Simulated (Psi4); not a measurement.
# AlGeH4Cl (SMILES [Cl][AlH][GeH3]): B3LYP/6-31G(d) (Cartesian functions)

What is the vertical singlet–triplet gap of AlGeH4Cl at B3LYP/6-31G* (Cartesian functions)? 

The calculation is run with Psi4 1.11.

1 further run of the same task is left out (set aside as unsound or not needed).

## 1. The system as given

The species is AlGeH4Cl (7 atoms), meant as a singlet with charge 0. As SMILES, `[Cl][AlH][GeH3]`. The coordinates come from a PBE0-D4/def2-TZVP relaxation.

Bond lengths: Cl1–Al2 2.102 Å, Al2–Ge3 2.467 Å, Al2–H4 1.580 Å, Ge3–H5 1.540 Å, Ge3–H6 1.540 Å, Ge3–H7 1.540 Å. Angles: Cl1–Al2–Ge3 116.8°, Cl1–Al2–H4 116.5°, Ge3–Al2–H4 126.7°, Al2–Ge3–H5 111.0°, Al2–Ge3–H6 111.0°, Al2–Ge3–H7 112.3°, H5–Ge3–H6 107.2°, H5–Ge3–H7 107.6°, H6–Ge3–H7 107.6°.

## 2. Energy and gradient at B3LYP/6-31G(d) (Cartesian functions)

Contents of input.inp:

```
memory 2200 mb

molecule molecule1 {
  0 1
  Cl
  Al 1 r2
  Ge 2 r3 1 a3
  H 2 r4 1 a4 3 d4
  H 3 r5 2 a5 4 d5
  H 3 r6 5 a6 2 d6
  H 3 r7 6 a7 5 d7

  r2 = 2.10235
  r3 = 2.467448
  a3 = 116.81684
  r4 = 1.57978
  a4 = 116.47063
  d4 = -179.98333
  r5 = 1.539805
  a5 = 110.96145
  d5 = 120.14958
  r6 = 1.539731
  a6 = 107.15321
  d6 = -121.30659
  r7 = 1.539797
  a7 = 107.61051
  d7 = 115.45923
  symmetry c1
  no_reorient
  no_com
}

set {
  basis                6-31G*
  puream               false
  e_convergence        1e-09
  d_convergence        1e-08
  scf_type             pk
  dft_radial_points    99
  dft_spherical_points 590
}

e_tot, wfn = gradient("b3lyp", return_wfn=True)
oeprop(wfn, "QUADRUPOLE", "MAYER_INDICES", "MULLIKEN_CHARGES", title="B3LYP")
```

Started as:

```sh
$ psi4 -i input.inp -o input.out -n 1
```

input.out:

```text
[...]
  Running in c1 symmetry.
[...]
  Nuclear repulsion =  276.638634819285130
[...]
  Multiplicity = 1
[...]
  Nalpha       = 33
  Nbeta        = 33
[...]
    Number of basis functions: 81
[...]
   @RKS iter   1: -2780.11323401290429   -1.73803e+00   3.64810e-02 DIIS/ADIIS
[...]
   @RKS iter  12: -2781.86566308363354   -1.36424e-12   4.74122e-09 DIIS
[...]
    Orbital Energies [Eh]
    ---------------------
    Doubly Occupied:
       1A   -398.750082     2A   -101.531795     3A    -56.092508
       4A    -49.809046     5A    -44.333316     6A    -44.333268
       7A    -44.333231     8A     -9.450670     9A     -7.210383
      10A     -7.207270    11A     -7.206022    12A     -6.231632
      13A     -4.402233    14A     -4.402134    15A     -4.401587
      16A     -4.178190    17A     -2.735241    18A     -2.730173
      19A     -2.727218    20A     -1.206210    21A     -1.206146
      22A     -1.204140    23A     -1.203265    24A     -1.203227
      25A     -0.812115    26A     -0.560815    27A     -0.431601
      28A     -0.359394    29A     -0.349096    30A     -0.342665
      31A     -0.334569    32A     -0.333624    33A     -0.277029
[...]
  @RKS Final Energy: -2781.86566308363354
   => Energetics <=
    Nuclear Repulsion Energy =            276.6386348192851301
    One-Electron Energy =               -4420.8021981103947837
    Two-Electron Energy =                1464.8841231995997987
    DFT Exchange-Correlation Energy =    -102.5862229921240782
    Empirical Dispersion Energy =           0.0000000000000000
    VV10 Nonlocal Energy =                  0.0000000000000000
    Total Energy =                      -2781.8656630836335353
[...]
  -Total Gradient:
     Atom            X                  Y                   Z
    ------   -----------------  -----------------  -----------------
       1        0.000000076831    -0.000728080101     0.007126024493
       2        0.000001098562    -0.000274022824    -0.005651248345
       3        0.000005023036    -0.001677439292     0.000330943675
       4       -0.000000650185    -0.001125997329    -0.000032709068
       5        0.001908620062     0.001759682676     0.000419437206
       6       -0.001901852985     0.001774365130     0.000438052585
       7       -0.000012245404     0.000271245647    -0.002627094716
[...]
 Multipole Moments:
 ------------------------------------------------------------------------------------
     Multipole            Electronic (a.u.)      Nuclear  (a.u.)        Total (a.u.)
 ------------------------------------------------------------------------------------
 L = 1.  Multiply by 2.5417464519 to convert [e a0] to [Debye]
 Dipole X            :          0.0015783           -0.0013303            0.0002481
 Dipole Y            :         -5.2951039            5.3002252            0.0051214
 Dipole Z            :          3.8763597           -3.3100416            0.5663181
 Magnitude           :                                                    0.5663414
 L = 2.  Multiply by 1.3450342976 to convert [e a0^2] to [Debye ang]
 Quadrupole XX       :        -42.4658566           10.9636092          -31.5022474
 Quadrupole XY       :          0.0029139           -0.0022193            0.0006946
[...]
  Mulliken Charges: (a.u.)
   Center  Symbol    Alpha    Beta     Spin     Total
       1    CL     8.62852  8.62852  0.00000 -0.25705
       2    AL     6.27728  6.27728  0.00000  0.44545
       3    GE    16.11700 16.11700  0.00000 -0.23400
       4     H     0.53501  0.53501  0.00000 -0.07002
       5     H     0.47934  0.47934  0.00000  0.04131
       6     H     0.47930  0.47930  0.00000  0.04140
       7     H     0.48354  0.48354  0.00000  0.03291
   Total alpha = 33.00000, Total beta = 33.00000, Total charge = -0.00000
  Mayer Bond Indices:
[...]
```

It took 19 s on 1 thread of Intel Xeon Platinum 8375C at 2.90GHz (Ice Lake), shared host; peak memory 0.96 GiB.

## 3. The triplet: a single-point energy at UB3LYP/6-31G(d) (Cartesian functions)

Contents of input.inp:

```
memory 2200 mb

molecule {
  0 3
  Cl
  Al 1 2.10235
  Ge 2 2.467448 1 116.81684
  H 2 1.57978 1 116.47063 3 -179.98333
  H 3 1.539805 2 110.96145 4 120.14958
  H 3 1.539731 5 107.15321 2 -121.30659
  H 3 1.539797 6 107.61051 5 115.45923
  symmetry c1
  no_reorient
  no_com
}

set {
  basis 6-31G*
  reference uks
  puream false
  e_convergence 1e-09
  d_convergence 1e-08
  scf_type pk
  dft_radial_points 99
  dft_spherical_points 590
  maxiter 100
}

e_tot, wfn = energy('b3lyp', return_wfn=True)
oeprop(wfn, 'WIBERG_LOWDIN_INDICES', 'DIPOLE', 'QUADRUPOLE')
print_variables()
```

Started as:

```sh
$ psi4 -n 1 input.inp input.out
```

input.out:

```text
[...]
  Running in c1 symmetry.
[...]
  Nuclear repulsion =  276.638634819285130
[...]
  Multiplicity = 3
[...]
  Nalpha       = 34
  Nbeta        = 32
[...]
    Number of basis functions: 81
[...]
   @UKS iter   1: -2779.86394428538051   -1.48874e+00   3.66247e-02 ADIIS/DIIS
[...]
   @UKS iter  17: -2781.71542593329514   -9.09495e-13   2.90907e-09 DIIS
[...]
   @S^2 Observed:                2.002865630E+00
[...]
    Orbital Energies [Eh]
    ---------------------
    Alpha Occupied:
       1A   -398.802186     2A   -101.536714     3A    -56.070852
       4A    -49.860016     5A    -44.385914     6A    -44.383829
       7A    -44.383590     8A     -9.454810     9A     -7.214937
      10A     -7.212394    11A     -7.209989    12A     -6.283643
      13A     -4.458254    14A     -4.452247    15A     -4.451521
      16A     -4.160265    17A     -2.714872    18A     -2.714160
      19A     -2.711712    20A     -1.259970    21A     -1.258669
      22A     -1.258510    23A     -1.253134    24A     -1.252973
      25A     -0.815217    26A     -0.606270    27A     -0.443591
      28A     -0.386759    29A     -0.383293    30A     -0.364788
      31A     -0.350811    32A     -0.334697    33A     -0.316561
      34A     -0.133665
[...]
  @UKS Final Energy: -2781.71542593329514
   => Energetics <=
    Nuclear Repulsion Energy =            276.6386348192851301
    One-Electron Energy =               -4419.1857675067540185
    Two-Electron Energy =                1463.3687456860373004
    DFT Exchange-Correlation Energy =    -102.5370389318638615
    Empirical Dispersion Energy =           0.0000000000000000
    VV10 Nonlocal Energy =                  0.0000000000000000
    Total Energy =                      -2781.7154259332951369
[...]
 Multipole Moments:
 ------------------------------------------------------------------------------------
     Multipole            Electronic (a.u.)      Nuclear  (a.u.)        Total (a.u.)
 ------------------------------------------------------------------------------------
 L = 1.  Multiply by 2.5417464519 to convert [e a0] to [Debye]
 Dipole X            :          0.0008794           -0.0013303           -0.0004509
 Dipole Y            :         -6.1324763            5.3002252           -0.8322510
 Dipole Z            :          4.2361644           -3.3100416            0.9261228
 Magnitude           :                                                    1.2451287
 L = 2.  Multiply by 1.3450342976 to convert [e a0^2] to [Debye ang]
 Quadrupole XX       :        -46.9522476           10.9636092          -35.9886384
 Quadrupole XY       :         -0.0010012           -0.0022193           -0.0032205
[...]
```

Run time: 24 s. Hardware: 1 thread of Intel Xeon Platinum 8375C at 2.90GHz (Ice Lake), shared host; peak memory 0.96 GiB.

## 4. What came out

Level: B3LYP/6-31G* (Cartesian functions).

| quantity | value |
| --- | --- |
| singlet: total energy | -2781.86566 Eh |
| singlet: dipole moment | 1.44 D |
| singlet: HOMO energy | -7.54 eV |
| singlet: LUMO energy | -2.08 eV |
| singlet: HOMO–LUMO gap | 5.46 eV |
| singlet: largest force on an atom | 0.368 eV/Å |
| triplet: total energy | -2781.71543 Eh |
| triplet: dipole moment | 3.16 D |
| triplet: HOMO energy (highest over α and β) | -3.64 eV |
| triplet: ⟨S²⟩ | 2.003 |
| vertical energy of the triplet above the singlet | 4.088 eV |

In words: At this shape the triplet lies 4.09 eV (394 kJ/mol) above the singlet. The largest force (singlet) is 0.37 eV/Å: the shape isn't a stationary point for this species at this level. Mulliken charges (singlet) run from -0.26 on Cl1 to +0.45 on Al2.
